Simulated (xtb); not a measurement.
# GFN2-xTB run of C3H8O2Si (SiH2Me(OAc))

Aim: a geometry optimisation of C3H8O2Si (SiH2Me(OAc)). 

The calculation is run with xtb 6.7.1.

4 further runs of the same task are left out: 4 set aside as unsound or not needed.

### Step 1. The structure to begin with

C3H8O2Si: 14 atoms, total charge 0, spin state singlet. As SMILES, `[H][Si]([H])(C)OC(C)=O`. All atoms were displaced at random from a relaxed shape. The run starts from this shape.

Bond lengths: Si1–C4 1.925 Å, Si1–O8 1.741 Å, O8–C9 1.230 Å, C9–C10 1.465 Å, C9–O11 1.242 Å, Si1–H2 1.323 Å, Si1–H3 1.486 Å, C4–H5 1.188 Å, C4–H6 1.044 Å, C4–H7 1.073 Å, C10–H12 1.105 Å, C10–H13 1.087 Å, C10–H14 1.121 Å. Some angles: C4–Si1–O8 95.7°, Si1–O8–C9 119.5°, O8–C9–C10 110.9°, O8–C9–O11 124.2°, C10–C9–O11 124.9°, Si1–C4–H5 103.3°, Si1–C4–H6 114.7°, Si1–C4–H7 116.2°, H2–Si1–C4 115.8°, H2–Si1–O8 110.6°.

### Step 2. A structure relaxation at GFN2-xTB

Input file struc.xyz:

```xyz
14
start
Si     0.70216000     1.13791000     0.53977000
H      0.67980000     1.18841000     1.86154000
H      2.09559000     1.12308000     0.02291000
C     -0.46007000     2.37708000    -0.36506000
H     -0.01956000     3.43696000    -0.05887000
H     -1.41182000     2.46853000     0.05487000
H     -0.33224000     2.45798000    -1.42693000
O     -0.09842000    -0.29856000    -0.03186000
C      0.34332000    -1.40366000     0.27996000
C     -0.46006000    -2.47479000    -0.31577000
O      1.33169000    -1.57993000     1.01198000
H     -0.19913000    -3.52905000    -0.11033000
H     -0.49495000    -2.42626000    -1.40097000
H     -1.55075000    -2.46429000    -0.05572000
```

Command:

```bash
$ xtb struc.xyz --chrg 0 --opt lax --gfn2 > out.txt
```

Log:

```text
* xtb version 6.7.1
   ID    Z sym.   atoms
    1   14 Si     1
    2    1 H      2, 3, 5-7, 12-14
    3    6 C      4, 9, 10
    4    8 O      8, 11

           -------------------------------------------------
          |                Calculation Setup                |
           -------------------------------------------------

          program call               : xtb struc.xyz --chrg 0 --opt lax --gfn2
          coordinate file            : struc.xyz
          omp threads                :                     1

           -------------------------------------------------
          |                 G F N 2 - x T B                 |
           -------------------------------------------------

      * Hamiltonian:
        H0-scaling (s, p, d)           1.850000    2.230000    2.230000
        zeta-weighting                 0.500000
      * Dispersion:
        s8                             2.700000
        a1                             0.520000
        a2                             5.000000
        s9                             5.000000
      * Repulsion:
        kExp                           1.500000    1.000000
        rExp                           1.000000
      * Coulomb:
        alpha                          2.000000
        third order                    shell-resolved
        anisotropic                    true
        a3                             3.000000
        a5                             4.000000
        cn-shift                       1.200000
        cn-exp                         4.000000
        max-rad                        5.000000

          ...................................................
          :                      SETUP                      :
          :.................................................:
          :  # basis functions                  38          :
          :  # atomic orbitals                  37          :
          :  # shells                           21          :
          :  # electrons                        36          :
          :  max. iterations                   250          :
          :  Hamiltonian                  GFN2-xTB          :
          :  restarted?                      false          :
          :  GBSA solvation                  false          :
          :  PC potential                    false          :
          :  electronic temp.          300.0000000     K    :
          :  accuracy                    1.0000000          :
          :  -> integral cutoff          0.2500000E+02      :
          :  -> integral neglect         0.1000000E-07      :
          :  -> SCF convergence          0.1000000E-05 Eh   :
          :  -> wf. convergence          0.1000000E-03 e    :
          :  Broyden damping             0.4000000          :
          :  net charge                          0          :
          :  unpaired electrons                  0          :
          ...................................................

 iter      E             dE          RMSdq      gap      omega  full diag
   1    -20.4938604 -0.204939E+02  0.747E+00    5.91       0.0  T
   2    -20.6062999 -0.112439E+00  0.443E+00    4.47       1.0  T
   3    -20.6089266 -0.262672E-02  0.274E+00    5.10       1.0  T
[... 8 lines of this table left out ...]
  12    -20.6155082 -0.120314E-08  0.263E-04    4.80     101.6  T

   *** convergence criteria satisfied after 12 iterations ***

         #    Occupation            Energy/Eh            Energy/eV
      -------------------------------------------------------------
         1        2.0000           -0.7889323             -21.4679
       ...           ...                  ...                  ...
        12        2.0000           -0.4750162             -12.9258
        13        2.0000           -0.4618499             -12.5676
        14        2.0000           -0.4554004             -12.3921
[... 8 lines of this table left out ...]
        23                         -0.0428010              -1.1647
       ...                                ...                  ...
        37                          1.1110469              30.2331
      -------------------------------------------------------------
                  HL-Gap            0.1765172 Eh            4.8033 eV
             Fermi-level           -0.3164072 Eh           -8.6099 eV

 SCC (total)                   0 d,  0 h,  0 min,  0.020 sec
 SCC setup                      ...        0 min,  0.000 sec (  0.968%)
 Dispersion                     ...        0 min,  0.000 sec (  0.645%)
 classical contributions        ...        0 min,  0.000 sec (  0.181%)
 integral evaluation            ...        0 min,  0.003 sec ( 16.275%)
 iterations                     ...        0 min,  0.010 sec ( 52.227%)
 molecular gradient             ...        0 min,  0.006 sec ( 28.273%)
 printout                       ...        0 min,  0.000 sec (  1.261%)

[... 3 lines left out ...]
         :: total energy             -20.386771273682 Eh    ::
[... 39 lines left out ...]
          :   energy convergence         0.2000000E-04 Eh   :
          :   grad. convergence          0.2500000E-02 Eh/α :
[... 26 lines left out ...]
 * total energy  :   -20.3867713 Eh     change       -0.1507381E-09 Eh
[... 16 lines left out ...]
 * total energy  :   -20.4188007 Eh     change       -0.3202941E-01 Eh
[... 16 lines left out ...]
 * total energy  :   -20.4249187 Eh     change       -0.6118026E-02 Eh
[... 16 lines left out ...]
 * total energy  :   -20.4255302 Eh     change       -0.6114979E-03 Eh
[... 16 lines left out ...]
 * total energy  :   -20.4256621 Eh     change       -0.1318829E-03 Eh
[... 18 lines left out ...]
 * total energy  :   -20.4256843 Eh     change       -0.2220419E-04 Eh
[... 18 lines left out ...]
 * total energy  :   -20.4256948 Eh     change       -0.1053467E-04 Eh
[... 4 lines left out ...]
   *** GEOMETRY OPTIMIZATION CONVERGED AFTER 7 ITERATIONS ***
[... 2 lines left out ...]
 total energy gain   :        -0.0389236 Eh      -24.4249 kcal/mol
[... 15 lines left out ...]
 final structure:
[... 40 lines left out ...]
          |                Final Singlepoint                |
[... 18 lines left out ...]
          :  -> SCF convergence          0.1000000E-05 Eh   :
          :  -> wf. convergence          0.1000000E-03 e    :
[... 10 lines left out ...]
   *** convergence criteria satisfied after 3 iterations ***
[... 25 lines left out ...]
         :::::::::::::::::::::::::::::::::::::::::::::::::::::
         ::                     SUMMARY                     ::
         :::::::::::::::::::::::::::::::::::::::::::::::::::::
         :: total energy             -20.425694827463 Eh    ::
         :: gradient norm              0.001184756496 Eh/a0 ::
         :: HOMO-LUMO gap              4.732097059589 eV    ::
         ::.................................................::
         :: SCC energy               -20.640506877381 Eh    ::
         :: -> isotropic ES            0.064755549516 Eh    ::
         :: -> anisotropic ES          0.001299997236 Eh    ::
         :: -> anisotropic XC          0.000259506937 Eh    ::
         :: -> dispersion             -0.007801499517 Eh    ::
         :: repulsion energy           0.214812049918 Eh    ::
         :: add. restraining           0.000000000000 Eh    ::
         :: total charge              -0.000000000000 e     ::
         :::::::::::::::::::::::::::::::::::::::::::::::::::::

           -------------------------------------------------
          |                Property Printout                |
           -------------------------------------------------

    * Orbital Energies and Occupations

         #    Occupation            Energy/Eh            Energy/eV
      -------------------------------------------------------------
         1        2.0000           -0.7830774             -21.3086
       ...           ...                  ...                  ...
         6        2.0000           -0.5776448             -15.7185
         7        2.0000           -0.5713057             -15.5460
         8        2.0000           -0.5618520             -15.2888
[... 20 lines of this table left out ...]
        29                          0.2053055               5.5866
       ...                                ...                  ...
        37                          0.7323972              19.9295
      -------------------------------------------------------------
                  HL-Gap            0.1739014 Eh            4.7321 eV
             Fermi-level           -0.3262531 Eh           -8.8778 eV

     #   Z          covCN         q      C6AA      α(0)
     1  14 Si       3.615     0.542    96.848    18.889
     2   1 H        0.919    -0.060     4.358     3.265
     3   1 H        0.919    -0.061     4.371     3.270
[... 10 lines of this table left out ...]
    14   1 H        0.925     0.077     2.012     2.218

 Mol. C6AA /au·bohr⁶  :       2132.444293
 Mol. C8AA /au·bohr⁸  :      60041.416487
 Mol. α(0) /au        :         73.374757

Wiberg/Mayer (AO) data.
largest (>0.10) Wiberg bond orders for each atom

 ---------------------------------------------------------------------------
     #   Z sym  total        # sym  WBO       # sym  WBO       # sym  WBO
 ---------------------------------------------------------------------------
     1  14 Si   3.706 --     8 O    0.931     4 C    0.919     2 H    0.891
                             3 H    0.891
     2   1 H    0.996 --     1 Si   0.891
     3   1 H    0.996 --     1 Si   0.891
     4   6 C    3.983 --     5 H    1.000     7 H    0.983     6 H    0.983
                             1 Si   0.919
     5   1 H    0.999 --     4 C    1.000
     6   1 H    0.998 --     4 C    0.983
     7   1 H    0.998 --     4 C    0.983
     8   8 O    2.336 --     9 C    1.145     1 Si   0.931    11 O    0.145
     9   6 C    3.917 --    11 O    1.769     8 O    1.145    10 C    0.991
    10   6 C    3.993 --     9 C    0.991    12 H    0.983    13 H    0.962
                            14 H    0.962
    11   8 O    2.050 --     9 C    1.769     8 O    0.145
    12   1 H    0.994 --    10 C    0.983
    13   1 H    0.994 --    10 C    0.962
    14   1 H    0.994 --    10 C    0.962
 ---------------------------------------------------------------------------

Topologies differ in total number of bonds
Writing topology from bond orders to xtbtopo.mol

molecular dipole:
                 x           y           z       tot (Debye)
 q only:       -0.493       0.411      -0.380
   full:       -0.809       0.276      -0.609       2.668
molecular quadrupole (traceless):
                xx          xy          yy          xz          yz          zz
 q only:       -2.175       6.037       3.418      -1.892       4.438      -1.243
  q+dip:       -1.896       5.411       1.739      -3.661       4.065       0.157
   full:       -2.919       5.579       3.710      -3.830       4.135      -0.791

           -------------------------------------------------
          |                Geometry Summary                 |
           -------------------------------------------------

      molecular mass/u    :      104.1800423
   center of mass at/Å    :        0.2932467      -0.1308552       0.2143008
  moments of inertia/u·Å² :        0.7389675E+02   0.3134570E+03   0.3752141E+03
rotational constants/cm⁻¹ :        0.2281241E+00   0.5377973E-01   0.4492804E-01

 * 12 selected distances

     #   Z          #   Z                                           value/Å
     1  14 Si       2   1 H                                       1.4606816
     1  14 Si       3   1 H                                       1.4608181
     1  14 Si       4   6 C                                       1.8915411 (max)
     4   6 C        5   1 H                                       1.0845103 (min)
     4   6 C        6   1 H                                       1.0856159
     4   6 C        7   1 H                                       1.0858871
     1  14 Si       8   8 O                                       1.6678701
     8   8 O        9   6 C                                       1.3265213
     9   6 C       11   8 O                                       1.2011865
    10   6 C       12   1 H                                       1.0851648
    10   6 C       13   1 H                                       1.0874550
    10   6 C       14   1 H                                       1.0878622

 * 5 distinct bonds (by element types)

   Z      Z             #   av. dist./Å        max./Å        min./Å
   1 H    6 C           6     1.0860826     1.0878622     1.0845103
   6 C    8 O           2     1.2638539     1.3265213     1.2011865
   1 H   14 Si          2     1.4607498     1.4608181     1.4606816
   6 C   14 Si          1     1.8915411     1.8915411     1.8915411
   8 O   14 Si          1     1.6678701     1.6678701     1.6678701

optimized geometry written to: xtbopt.xyz

           -------------------------------------------------
          | TOTAL ENERGY              -20.425694827463 Eh   |
          | GRADIENT NORM               0.001184756496 Eh/α |
          | HOMO-LUMO GAP               4.732097059589 eV   |
           -------------------------------------------------

------------------------------------------------------------------------
------------------------------------------------------------------------
 total:
 * wall-time:     0 d,  0 h,  0 min,  0.214 sec
 *  cpu-time:     0 d,  0 h,  0 min,  0.205 sec
 * ratio c/w:     0.960 speedup
 SCF:
 * wall-time:     0 d,  0 h,  0 min,  0.020 sec
 *  cpu-time:     0 d,  0 h,  0 min,  0.020 sec
 * ratio c/w:     0.995 speedup
 ANC optimizer:
 * wall-time:     0 d,  0 h,  0 min,  0.168 sec
 *  cpu-time:     0 d,  0 h,  0 min,  0.160 sec
 * ratio c/w:     0.953 speedup
```

Standard error:

```text
normal termination of xtb
```

It also wrote xtbopt.xyz:

```text
14
 energy: -20.425694827463 gnorm: 0.001184756496 xtb: 6.7.1
Si           0.67929192219485        1.13875100745528        0.47463251989574
H            0.62622301548560        1.16255143491376        1.93415555160422
H            2.05249215355563        1.12931528790227       -0.02358544388087
C           -0.37463622109288        2.49574438919481       -0.31639932600893
H            0.01264841701784        3.47178661850454       -0.04526350580413
H           -1.40791689515664        2.44643253184018        0.01293496377727
H           -0.37078468978321        2.42797267180237       -1.40016255368466
O           -0.08898246412349       -0.23985297414558       -0.06480761567177
C            0.33550645563327       -1.45155559050159        0.26872565742411
C           -0.49976159613595       -2.54462901632738       -0.33991433583075
O            1.28697371386738       -1.62598065330732        0.98085958954386
H           -0.11596327415392       -3.51471774803485       -0.04123540235208
H           -0.47880841499464       -2.45012449677584       -1.42305235217410
H           -1.53072212231384       -2.43228346252065       -0.01136774683791
```

Run time: 0.28 s. Hardware: 1 thread of Intel Xeon at 2.50GHz (Skylake/Cascade Lake), shared host.

The path in brief:

```
step  energy from the first frame kept (eV)
   0                                 0.0000
   1                                -0.8716
   2                                -1.0380
   3                                -1.0547
   4                                -1.0583
   5                                -1.0589
   6                                -1.0592
```

After the run. Bond lengths: Si1–C4 1.892 Å, Si1–O8 1.668 Å, O8–C9 1.327 Å, C9–C10 1.504 Å, C9–O11 1.201 Å, Si1–H2 1.461 Å, Si1–H3 1.461 Å, C4–H5 1.085 Å, C4–H6 1.086 Å, C4–H7 1.086 Å, C10–H12 1.085 Å, C10–H13 1.087 Å, C10–H14 1.088 Å. Some angles: C4–Si1–O8 101.6°, Si1–O8–C9 121.8°, O8–C9–C10 112.6°, O8–C9–O11 122.4°, C10–C9–O11 125.0°, Si1–C4–H5 110.0°, Si1–C4–H6 111.8°, Si1–C4–H7 111.8°, H2–Si1–C4 112.7°, H2–Si1–O8 108.7°.

### Step 3. Outcome

At GFN2-xTB:

| quantity | value |
| --- | --- |
| total energy at the end | -20.42569 Eh |
| dipole moment | 2.67 D |
| HOMO energy | -11.24 eV |
| LUMO energy | -6.51 eV |
| HOMO–LUMO gap | 4.73 eV |
| dispersion energy | -20.48 kJ/mol |
| mean polarisability (D4 model) | 73.4 bohr³ |

**Reading.** At the final geometry: Bond lengths: Si1–C4 1.892 Å, Si1–O8 1.668 Å, O8–C9 1.327 Å, C9–C10 1.504 Å, C9–O11 1.201 Å, Si1–H2 1.461 Å, Si1–H3 1.461 Å, C4–H5 1.085 Å, C4–H6 1.086 Å, C4–H7 1.086 Å, C10–H12 1.085 Å, C10–H13 1.087 Å, C10–H14 1.088 Å. Some angles: C4–Si1–O8 101.6°, Si1–O8–C9 121.8°, O8–C9–C10 112.6°, O8–C9–O11 122.4°, C10–C9–O11 125.0°, Si1–C4–H5 110.0°, Si1–C4–H6 111.8°, Si1–C4–H7 111.8°, H2–Si1–C4 112.7°, H2–Si1–O8 108.7°. The optimisation took 7 steps and changed the energy by -1.059 eV. Mulliken charges run from -0.41 on O11 to +0.54 on Si1.
